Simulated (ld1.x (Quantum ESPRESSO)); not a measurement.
# Potentials for Fr that differ in a few settings

Aim: generate and test one potential in full, then change a few of its settings and see what happens to hardness, ghosts and transferability.

The numbers are computed with ld1.x (Quantum ESPRESSO) 7.5 (PBE, scalar-relativistic, spin-unpolarised reference atom).

4 further runs of the same task are left out: 2 that didn't finish, 2 set aside as unsound or not needed.

### 1 The design

The settings as typed:

```
element                 : francium (Fr, Z = 87)
type                    : PAW
frozen core             : [Xe] 4f14 5d10
valence charge          : 9
reference configuration : 6s2 6p6 7s1 7p0
partial waves           : 6s (bound): rcut 3.78, rcutus 4.00 bohr; 7s (bound): rcut 3.78, rcutus 4.00 bohr; 6p (bound): rcut 4.00, rcutus 5.12 bohr; 7p (bound, empty): rcut 4.00, rcutus 5.12 bohr; 6d channel at 0.4 Ry: rcut 5.06, rcutus 5.34 bohr; 6d channel at 1.15 Ry: rcut 5.06, rcutus 5.34 bohr
local potential         : all-electron potential smoothed inside 4.58 bohr (lloc = -1)
core correction         : a·sin(br)/r model core inside 2.50 bohr
augmentation charge     : PSQ, inside the norm-conserving radii
```

The outer shells as boxes (Hund's rule for the drawing; the calculation is spin-unpolarised):

```
[Xe] core
4f [↑↓][↑↓][↑↓][↑↓][↑↓][↑↓][↑↓]
5d [↑↓][↑↓][↑↓][↑↓][↑↓]
6s [↑↓]
6p [↑↓][↑↓][↑↓]
7s [↑ ]
7p [  ][  ][  ]
```

### 2 Generation of the first potential

Fr.in

```
 &input
   title='Fr', zed=87., rel=1, dft='PBE', iswitch=3,
   config='[Rn] 6d-2 7s1 7p0',
   nld=3, rlderiv=5.80, eminld=-4.0, emaxld=5.0, deld=0.02
 /
 &inputp
   pseudotype=3, lpaw=.true., tm=.true., lloc=-1, rcloc=4.58,
   nlcc=.true., rcore=2.50,
   which_augfun='PSQ', rmatch_augfun_nc=.true.,
   file_pseudopw='Fr.UPF', file_wfcaegen='ae.wfc', file_wfcncgen='nc.wfc', file_beta='beta', file_chi='chi', file_wfcusgen='us.wfc'
 /
6
6S  1  0   2.00   0.00  3.78  4.00  0.0
7S  2  0   1.00   0.00  3.78  4.00  0.0
6P  2  1   6.00   0.00  4.00  5.12  0.0
7P  3  1   0.00   0.00  4.00  5.12  0.0
6D  3  2  -2.00   0.40  5.06  5.34  0.0
6D  3  2  -2.00   1.15  5.06  5.34  0.0
 &test
   configts(1)='6s2 6p6 7s1 7p0'
 /
```

Command:

```sh
ld1.x < Fr.in > Fr.out
```

What the program wrote to Fr.out (without the banner and most projector matrices):

```text
     Program LD1 v.7.5
     --------------------------- All-electron run ----------------------------

     Fr
     scalar relativistic calculation

     atomic number is 87.00
     dft =PBE   lsd =0 sic =0 latt =0  beta=0.20 tr2=1.0E-14
     Exchange-correlation= PBE
                           (   1   4   3   4   0   0   0)
     mesh =1287 r(mesh) = 100.39294 a.u. xmin = -7.00 dx = 0.01250
     1 Ry =  13.60569312 eV, c = 137.03599908

     n l     nl                  e(Ry)          e(Ha)          e(eV)
     1 0     1S 1( 2.00)     -7454.2557     -3727.1278   -101420.3152
     2 0     2S 1( 2.00)     -1363.6448      -681.8224    -18553.3321
     2 1     2P 1( 6.00)     -1152.1225      -576.0612    -15675.4247
     3 0     3S 1( 2.00)      -336.3703      -168.1851     -4576.5508
     3 1     3P 1( 6.00)      -276.7859      -138.3930     -3765.8646
     4 0     4S 1( 2.00)       -81.3830       -40.6915     -1107.2723
     4 1     4P 1( 6.00)       -61.8903       -30.9452      -842.0611
     3 2     3D 1(10.00)      -220.7715      -110.3858     -3003.7498
     5 0     5S 1( 2.00)       -16.3009        -8.1504      -221.7846
     5 1     5P 1( 6.00)       -10.5502        -5.2751      -143.5433
     4 2     4D 1(10.00)       -40.8189       -20.4095      -555.3701
     6 0     6S 1( 2.00)        -2.0914        -1.0457       -28.4553
     5 2     5D 1(10.00)        -4.2350        -2.1175       -57.6198
     4 3     4F 1(14.00)       -17.9464        -8.9732      -244.1736
     6 1     6P 1( 6.00)        -0.8972        -0.4486       -12.2075
     7 0     7S 1( 1.00)        -0.1594        -0.0797        -2.1693
     7 1     7P 1( 0.00)        -0.0445        -0.0223        -0.6055

     final scf error:  1.7E-15 reached in  26 iterations

     Etot =  -48517.208602 Ry,  -24258.604301 Ha, -660110.251427 eV

     Ekin =   55907.774861 Ry,   27953.887430 Ha,  760664.027947 eV
     Encl = -121919.753412 Ry,  -60959.876706 Ha,-1658802.750551 eV
     Eh   =   18350.519882 Ry,    9175.259941 Ha,  249671.542161 eV
     Exc  =    -855.749933 Ry,    -427.874967 Ha,  -11643.070984 eV

     normalization and overlap integrals

     s(1S/1S) =  1.000000  <r> =   0.0148  <r2> =    0.0003  r(max) =   0.0090
     s(2S/2S) =  1.000000  <r> =   0.0622  <r2> =    0.0046  r(max) =   0.0528
     s(2P/2P) =  1.000000  <r> =   0.0572  <r2> =    0.0040  r(max) =   0.0443
     s(3S/3S) =  1.000000  <r> =   0.1604  <r2> =    0.0295  r(max) =   0.1491
     s(3P/3P) =  1.000000  <r> =   0.1635  <r2> =    0.0310  r(max) =   0.1491
     s(4S/4S) =  1.000000  <r> =   0.3501  <r2> =    0.1382  r(max) =   0.3317
     s(4P/4P) =  1.000000  <r> =   0.3751  <r2> =    0.1597  r(max) =   0.3531
     s(3D/3D) =  1.000000  <r> =   0.1484  <r2> =    0.0258  r(max) =   0.1220
     s(5S/5S) =  1.000000  <r> =   0.7497  <r2> =    0.6284  r(max) =   0.7023
     s(5P/5P) =  1.000000  <r> =   0.8475  <r2> =    0.8070  r(max) =   0.7859
     s(4D/4D) =  1.000000  <r> =   0.3914  <r2> =    0.1764  r(max) =   0.3576
     s(6S/6S) =  1.000000  <r> =   1.7622  <r2> =    3.4830  r(max) =   1.5826
     s(5D/5D) =  1.000000  <r> =   1.0341  <r2> =    1.2213  r(max) =   0.9018
     s(4F/4F) =  1.000000  <r> =   0.3972  <r2> =    0.1863  r(max) =   0.3156
     s(6P/6P) =  1.000000  <r> =   2.2592  <r2> =    5.7989  r(max) =   1.9330
     s(7S/7S) =  1.000000  <r> =   5.5138  <r2> =   34.7146  r(max) =   4.5795
     s(7P/7P) =  1.000000  <r> =   8.5605  <r2> =   84.0923  r(max) =   7.0048

     ------------------------ End of All-electron run ------------------------

     --------------------- Generating PAW atomic setup --------------------

      Generating local potential from pseudized AE potential:
      Matching radius rcloc =   4.5800

      Local pseudo, rcloc= 4.637 Estimated cut-off energy=     2.96 Ry

      Computing core charge for nlcc:

       r > 2.51 : true rho core
       r < 2.51 : rho core = a sin(br)/r    a=   0.14  b=   1.14

      Integrated core pseudo-charge :   0.35
      Wfc-us  6S rcutus= 3.991  Estimated cut-off energy=     3.76 Ry
      Wfc-us  7S rcutus= 3.991  Estimated cut-off energy=     7.60 Ry
      Wfc-us  6P rcutus= 5.125  Estimated cut-off energy=     3.44 Ry
      Wfc-us  7P rcutus= 5.125  Estimated cut-off energy=     6.42 Ry
      Wfc-us  6D rcutus= 5.388  Estimated cut-off energy=     7.06 Ry
      Wfc-us  6D rcutus= 5.388  Estimated cut-off energy=     4.34 Ry

     Required augmentation: PSQ   radius:    5.340000
      Problem with multipole  4  1:  5  2 l3=  3      0.0000829
      Problem with multipole  5  2:  5  2 l3=  4      0.0000162
      Problem with multipole  5  2:  6  2 l3=  4      0.0000350
      Problem with multipole  6  2:  6  2 l3=  4     -0.0000320

     Q pseudized with Bessel functions
     Expected ecutrho=      22.5638 due to l1=  1   l2=  2

     Estimated PAW energy = -885.424004 Ryd

     The PAW screened D coefficients
    -3.27465    -1.95040     0.00000     0.00000     0.00000     0.00000
    -1.95040    -3.54735     0.00000     0.00000     0.00000     0.00000
     0.00000     0.00000    -1.10867    -0.60068     0.00000     0.00000
     0.00000     0.00000    -0.60068    -1.77451     0.00000     0.00000
     0.00000     0.00000     0.00000     0.00000    -0.55137    -0.03166
     0.00000     0.00000     0.00000     0.00000    -0.03166     0.14118

     The PAW descreened D coefficients (US)
    -3.29550    -0.75905     0.00000     0.00000     0.00000     0.00000
    -0.75905    -1.47700     0.00000     0.00000     0.00000     0.00000
     0.00000     0.00000    -1.55029    -0.46777     0.00000     0.00000
     0.00000     0.00000    -0.46777    -0.93683     0.00000     0.00000
     0.00000     0.00000     0.00000     0.00000    -0.49243    -0.03974
     0.00000     0.00000     0.00000     0.00000    -0.03974     0.08106

     ------------------- End of pseudopotential generation -------------------

     [... the all-electron block is printed once more ...]


     Computing logarithmic derivative in   5.77109
     Computing logarithmic derivative in   5.77109
     Computing the partial wave expansion
     R is outside the sphere for l=    0 j= 0.00
     R is outside the sphere for l=    0 j= 0.00
     R is outside the sphere for l=    1 j= 0.00
     R is outside the sphere for l=    1 j= 0.00
     R is outside the sphere for l=    2 j= 0.00
     R is outside the sphere for l=    2 j= 0.00

     ---------------------- Testing the pseudopotential ----------------------

     Fr
     scalar relativistic calculation

     atomic number is 87.00   valence charge is  9.00
     dft = SLA  PW   PBX  PBC   lsd =0 sic =0 latt =0  beta=0.20 tr2=1.0E-14
     mesh =1287 r(mesh) = 100.39294 xmin = -7.00 dx = 0.01250

     n l     nl             e AE (Ry)        e PS (Ry)    De AE-PS (Ry)
     1 0     6S   1( 2.00)       -2.09143       -2.09142       -0.00001
     2 1     6P   1( 6.00)       -0.89723       -0.89723       -0.00001
     2 0     7S   1( 1.00)       -0.15944       -0.15944       -0.00000
     3 1     7P   1( 0.00)       -0.04450       -0.04450       -0.00000

     eps = 2.5E-16  iter =  4

     Etot =  -48517.208602 Ry,  -24258.604301 Ha, -660110.251427 eV
     Etotps =  -885.424004 Ry,    -442.712002 Ha,  -12046.807284 eV

     Ekin =      85.659949 Ry,      42.829975 Ha,    1165.462982 eV
     Encl =    -145.852581 Ry,     -72.926291 Ha,   -1984.425462 eV
     Ehrt =      30.518582 Ry,      15.259291 Ha,     415.226465 eV
     Ecxc =    -855.749954 Ry,    -427.874977 Ha,  -11643.071269 eV
     (Ecc =      -0.118250 Ry,      -0.059125 Ha,      -1.608874 eV)

     ---------------------- End of pseudopotential test ----------------------
```

Wall time 2.4 s (1 thread of Intel Xeon Platinum 8488C, shared host). (Generation and the later configuration tests together.)

Partial waves on a coarse radial grid (AE all-electron, PS pseudo):

```csv
r (bohr),7p AE,7p PS
0.267,0.0504,0.0289
0.534,-0.0544,0.1104
0.801,-0.0627,0.2293
1.068,0.0271,0.3638
1.335,0.1042,0.4894
1.602,0.1395,0.5838
1.869,0.1383,0.6306
2.136,0.1124,0.6221
2.403,0.0722,0.5601
2.670,0.0253,0.4552
2.937,-0.0234,0.3233
3.204,-0.0710,0.1827
3.471,-0.1160,0.0500
3.738,-0.1574,-0.0629
4.005,-0.1950,-0.1502
4.272,-0.2287,-0.2125
4.539,-0.2584,-0.2548
4.806,-0.2844,-0.2842
5.073,-0.3069,-0.3069
5.340,-0.3258,-0.3258
5.607,-0.3414,-0.3414
5.874,-0.3537,-0.3537
6.141,-0.3630,-0.3630
6.408,-0.3696,-0.3696
6.675,-0.3736,-0.3736
6.942,-0.3753,-0.3753
```

### 3 Configuration tests

Fr.test.in

```
 &input
   title='Fr', zed=87., rel=1, dft='PBE', iswitch=2,
   config='[Rn] 6d-2 7s1 7p0'
 /
 &test
   file_pseudo='Fr.UPF', nconf=6,
   configts(1)='6s2 6p6 7s1 7p0',
   configts(2)='6s2 6p6 7s0 7p0',
   configts(3)='6s2 6p6 7s0.5 7p0',
   configts(4)='6s2 6p6 7s0 7p1',
   configts(5)='6s2 6p5 7s1 7p0',
   configts(6)='6s1 6p6 7s1 7p0'
 /
```

Command:

```sh
ld1.x < Fr.test.in > Fr.test.out
```

Fr.test.out, the pseudopotential blocks, each with the warnings that came before it:

```text
     ---------------------- Testing the pseudopotential ----------------------

     Fr
     scalar relativistic calculation

     atomic number is 87.00   valence charge is  9.00
     dft =SLA  PW   PBX  PBC   lsd =0 sic =0 latt =0  beta=0.20 tr2=1.0E-14
     mesh =1287 r(mesh) = 100.39294 xmin = -7.00 dx = 0.01250

     n l     nl             e AE (Ry)        e PS (Ry)    De AE-PS (Ry)
     1 0     6S   1( 2.00)       -2.09143       -2.09142       -0.00001
     2 1     6P   1( 6.00)       -0.89723       -0.89723       -0.00001
     2 0     7S   1( 1.00)       -0.15944       -0.15944       -0.00000
     3 1     7P   1( 0.00)       -0.04450       -0.04450       -0.00000

     eps = 2.5E-16  iter =  4

     Etot =  -48517.208602 Ry,  -24258.604301 Ha, -660110.251427 eV
     Etotps =  -885.424004 Ry,    -442.712002 Ha,  -12046.807284 eV

     Ekin =      85.659949 Ry,      42.829975 Ha,    1165.462982 eV
     Encl =    -145.852581 Ry,     -72.926291 Ha,   -1984.425462 eV
     Ehrt =      30.518582 Ry,      15.259291 Ha,     415.226465 eV
     Ecxc =    -855.749954 Ry,    -427.874977 Ha,  -11643.071269 eV
     (Ecc =      -0.118250 Ry,      -0.059125 Ha,      -1.608874 eV)

     ---------------------- End of pseudopotential test ----------------------

     BEWARE! Errors in PS-KS equations
     Warning: n=1, l=0 expected 0 nodes, found 1
     Warning: n=2, l=0 expected 1 nodes, found 3
     Warning: n=2, l=1 expected 0 nodes, found 1
     ---------------------- Testing the pseudopotential ----------------------

     Fr
     [...]
     n l     nl             e AE (Ry)        e PS (Ry)    De AE-PS (Ry)
     1 0     6S   1( 2.00)       -2.47981       -2.47981        0.00000
     2 1     6P   1( 6.00)       -1.27992       -1.27992        0.00000
     2 0     7S   1( 0.00)       -0.43689       -0.43689        0.00000
     3 1     7P   1( 0.00)       -0.24530       -0.24530        0.00000

     eps = 4.2E-30  iter =  3

     Etot =  -48516.911994 Ry,  -24258.455997 Ha, -660106.215867 eV
     Etotps =  -859.093678 Ry,    -429.546839 Ha,  -11688.564946 eV
     dEtot_ae =       0.296608 Ry
     dEtot_ps =      26.330326 Ry,   Delta E=     -26.033718 Ry

     [...]
     ---------------------- End of pseudopotential test ----------------------
```

5 tests gave no usable energy difference (6s2 6p6 7s0 7p0; 6s2 6p6 7s0.5 7p0; 6s2 6p6 7s0 7p1; 6s2 6p5 7s1 7p0; others); the test run stopped with "negative rho".

### 4 Does it scatter like the atom?

Taken from the files of the generation run. The phase is arctan(r·u′/u) with u = r·R, unwrapped, with energies in Ry. A pole is an energy at which the radial function vanishes at the test radius. The pseudo phase is shifted by a multiple of π to meet the all-electron one at the reference energy. Levels narrower than the energy grid can be missing from the poles. Left out: p, where the overlap operator is not positive , so their phases aren't trusted. The last column is the largest difference on the grid between −1 and +1 Ry.

```tsv
channel	radius (bohr)	reference (Ry)	poles AE	poles PS	window around the reference with phases within 0.05 rad (Ry)	largest difference near zero (rad)
s	5.77	-0.16	-2.09, 0.14, 1.87, 4.49	-2.09, 0.14, 2.04	below 0.7	0.135
d	5.77	0.40	0.19, 1.48, 3.64	0.18, 1.47, 3.71	0.1 to 2.1	0.044
```

Phases (rad) along the scan:

| E (Ry) | s AE | s PS | d AE | d PS |
| --- | --- | --- | --- | --- |
| -4.00 | 1.482 | 1.482 | 1.484 | 1.484 |
| -3.52 | 1.475 | 1.475 | 1.478 | 1.478 |
| -3.04 | 1.467 | 1.467 | 1.471 | 1.471 |
| -2.56 | 1.457 | 1.457 | 1.462 | 1.462 |
| -2.08 | -1.695 | -1.695 | 1.450 | 1.449 |
| -1.60 | -1.720 | -1.720 | 1.433 | 1.432 |
| -1.12 | -1.757 | -1.757 | 1.405 | 1.403 |
| -0.64 | -1.855 | -1.855 | 1.347 | 1.343 |
| -0.16 | -3.823 | -3.823 | 1.046 | 1.003 |
| 0.32 | -4.819 | -4.815 | -1.723 | -1.724 |
| 0.80 | -5.501 | -5.365 | -4.004 | -4.013 |
| 1.28 | -7.677 | -7.630 | -4.655 | -4.656 |
| 1.76 | -7.834 | -7.809 | -4.781 | -4.787 |
| 2.24 | -7.916 | -7.880 | -5.044 | -5.186 |
| 2.72 | -8.066 | -7.950 | -7.593 | -7.660 |
| 3.20 | -10.429 | -8.130 | -7.795 | -7.801 |
| 3.68 | -10.892 | -10.443 | -7.858 | -7.851 |
| 4.16 | -10.966 | -10.869 | -7.914 | -7.888 |
| 4.64 | -11.008 | -10.945 | -8.038 | -7.929 |

### 5 Cutoff and ghost test in a Bessel basis

This step uses the generator's waves and projectors in a separate script. Basis: spherical Bessel functions vanishing at 20 bohr, q² up to the cutoff; potential fixed at the reference.

No cutoffs are read. The overlap operator is not positive in p (lowest eigenvalue -0.010), so the test is not defined there. The ghost test is not conclusive.

### 6 Changed: all radii scaled by 0.86 (s 3.45, p 4.40, d 4.60 bohr); local potential all-electron …

In full, the change is: all radii scaled by 0.86 (s 3.45, p 4.40, d 4.60 bohr); local potential all-electron potential smoothed inside 3.95 bohr (lloc = -1); augmentation GAUSS, radius 2.90 bohr.

Fr.in

```
 &input
   title='Fr', zed=87., rel=1, dft='PBE', iswitch=3,
   config='[Rn] 6d-2 7s1 7p0',
   nld=3, rlderiv=5.00, eminld=-4.0, emaxld=5.0, deld=0.02
 /
 &inputp
   pseudotype=3, lpaw=.true., tm=.true., lloc=-1, rcloc=3.95,
   nlcc=.true., rcore=2.50,
   which_augfun='GAUSS', rmatch_augfun=2.90,
   file_pseudopw='Fr.UPF', file_wfcaegen='ae.wfc', file_wfcncgen='nc.wfc', file_beta='beta', file_chi='chi', file_wfcusgen='us.wfc'
 /
6
6S  1  0   2.00   0.00  3.25  3.45  0.0
7S  2  0   1.00   0.00  3.25  3.45  0.0
6P  2  1   6.00   0.00  3.45  4.40  0.0
7P  3  1   0.00   0.00  3.45  4.40  0.0
6D  3  2  -2.00   0.40  4.35  4.60  0.0
6D  3  2  -2.00   1.15  4.35  4.60  0.0
 &test
   configts(1)='6s2 6p6 7s1 7p0'
 /
```

Command:

```sh
ld1.x < Fr.in > Fr.out
```

The output, Fr.out (without the banner and most projector matrices):

```text
     Program LD1 v.7.5
     [... all-electron run as in step 2 ...]


     --------------------- Generating PAW atomic setup --------------------

      Generating local potential from pseudized AE potential:
      Matching radius rcloc =   3.9500

      Local pseudo, rcloc= 3.991 Estimated cut-off energy=     1.55 Ry

      Computing core charge for nlcc:

       r > 2.51 : true rho core
       r < 2.51 : rho core = a sin(br)/r    a=   0.14  b=   1.14

      Integrated core pseudo-charge :   0.35
      Wfc-us  6S rcutus= 3.435  Estimated cut-off energy=     4.92 Ry
      Wfc-us  7S rcutus= 3.435  Estimated cut-off energy=     9.99 Ry
      Wfc-us  6P rcutus= 4.411  Estimated cut-off energy=     4.54 Ry
      Wfc-us  7P rcutus= 4.411  Estimated cut-off energy=     8.50 Ry
      Wfc-us  6D rcutus= 4.637  Estimated cut-off energy=     7.76 Ry
      Wfc-us  6D rcutus= 4.637  Estimated cut-off energy=     4.89 Ry

     Required augmentation: GAUSS   radius:    2.900000
     Message from routine us2paw:
     GAUSS augmentation functions are ususally harder than BESSEL; use BESSEL instead unless you have discontinuity in local potential

     Estimated PAW energy = -885.424004 Ryd

     The PAW screened D coefficients
    -0.96348     0.34688     0.00000     0.00000     0.00000     0.00000
     0.34688     0.07771     0.00000     0.00000     0.00000     0.00000
     0.00000     0.00000    -0.71597     0.03821     0.00000     0.00000
     0.00000     0.00000     0.03821    -0.11713     0.00000     0.00000
     0.00000     0.00000     0.00000     0.00000    -0.01797     0.03337
     0.00000     0.00000     0.00000     0.00000     0.03337     0.14672

     The PAW descreened D coefficients (US)
     0.46748    -0.00801     0.00000     0.00000     0.00000     0.00000
    -0.00801    -0.35705     0.00000     0.00000     0.00000     0.00000
     0.00000     0.00000     1.52980    -0.50322     0.00000     0.00000
     0.00000     0.00000    -0.50322    -0.89816     0.00000     0.00000
     0.00000     0.00000     0.00000     0.00000     0.19448     0.52018
     0.00000     0.00000     0.00000     0.00000     0.52018     0.69238

     ------------------- End of pseudopotential generation -------------------

     [... all-electron run as in step 2 ...]


     Computing logarithmic derivative in   5.02971
     Computing logarithmic derivative in   5.02971
     Computing the partial wave expansion
     R is outside the sphere for l=    0 j= 0.00
     R is outside the sphere for l=    0 j= 0.00
     R is outside the sphere for l=    1 j= 0.00
     R is outside the sphere for l=    1 j= 0.00
     R is outside the sphere for l=    2 j= 0.00
     R is outside the sphere for l=    2 j= 0.00

     ---------------------- Testing the pseudopotential ----------------------

     Fr
     scalar relativistic calculation

     atomic number is 87.00   valence charge is  9.00
     dft = SLA  PW   PBX  PBC   lsd =0 sic =0 latt =0  beta=0.20 tr2=1.0E-14
     mesh =1287 r(mesh) = 100.39294 xmin = -7.00 dx = 0.01250

     n l     nl             e AE (Ry)        e PS (Ry)    De AE-PS (Ry)
     1 0     6S   1( 2.00)       -2.09143       -2.09142       -0.00001
     2 1     6P   1( 6.00)       -0.89723       -0.89722       -0.00001
     2 0     7S   1( 1.00)       -0.15944       -0.15944       -0.00000
     3 1     7P   1( 0.00)       -0.04450       -0.04450       -0.00000

     eps = 3.0E-16  iter =  6

     Etot =  -48517.208602 Ry,  -24258.604301 Ha, -660110.251427 eV
     Etotps =  -885.424003 Ry,    -442.712002 Ha,  -12046.807273 eV

     Ekin =      85.660038 Ry,      42.830019 Ha,    1165.464191 eV
     Encl =    -145.852684 Ry,     -72.926342 Ha,   -1984.426862 eV
     Ehrt =      30.518605 Ry,      15.259302 Ha,     415.226769 eV
     Ecxc =    -855.749962 Ry,    -427.874981 Ha,  -11643.071372 eV
     (Ecc =      -0.118250 Ry,      -0.059125 Ha,      -1.608874 eV)

     ---------------------- End of pseudopotential test ----------------------
```

Wall time 2.7 s (1 thread of Intel Xeon Platinum 8488C, shared host). This counts the later configuration tests of the new file too.

The new file went through the configuration test as well (its log is not shown).

4 tests gave no usable energy difference (6s2 6p6 7s0 7p0; 6s2 6p6 7s0 7p1; 6s2 6p5 7s1 7p0; 6s1 6p6 7s1 7p0); the test run stopped with "negative rho".

The tests as a table, with energies relative to 6s2 6p6 7s1 7p0.

| valence configuration | charge | ΔE all-electron (eV) | error AE − PS (meV) |
| --- | --- | --- | --- |
| 6s2 6p6 7s0.5 7p0 | +0.5 | 1.534 | +2.1 |

Against the first potential, the loose cutoff is 6 Ry or less, the largest error in the tests that it solved is +2.1 meV (6s2 6p6 7s0.5 7p0), there is no bound ghost and the overlap operator is now positive definite.

### 7 Comparison

Cutoffs, loose and tight: the cutoffs (Ry, on a coarse ladder) from which the occupation-weighted sum of valence levels, in a spherical-Bessel basis at the reference potential, stays within 10 and 1 mRy of its value at 400 Ry; empty and scattering waves don't count. Test errors are all-electron less pseudo. The phase difference is the largest within 1 Ry of zero, over the channels with partial waves. A dash means not determined.

```tsv
change	outcome	cutoff, loose	cutoff, tight	bound ghosts	largest test error (meV)	phase difference near zero (rad)	lowest overlap eigenvalue (Bessel basis)
first potential	generated, overlap not positive	–	–	not determined	none usable	0.135	-0.010
all radii scaled by 0.86 (s 3.45, p 4.40, d 4.60 bohr); local potential all-electron potential smoothed inside 3.95 bohr (lloc = -1); augmentation GAUSS, radius 2.90 bohr	generated	6 Ry or less	8 Ry	none	+2.1 (4 tests unsolved)	0.204	0.050
```

The first potential's overlap operator isn't positive, which rules it out; the variant "all radii scaled by 0.86 (s 3.45, p 4.40, d 4.60 bohr); local potential …" cures that.

The first potential by itself. The overlap operator is not positive definite in p, so a plane-wave run would break down once the basis is large enough. The test run broke off, so later configurations gave nothing; no test gave an energy difference. No cutoffs are read.
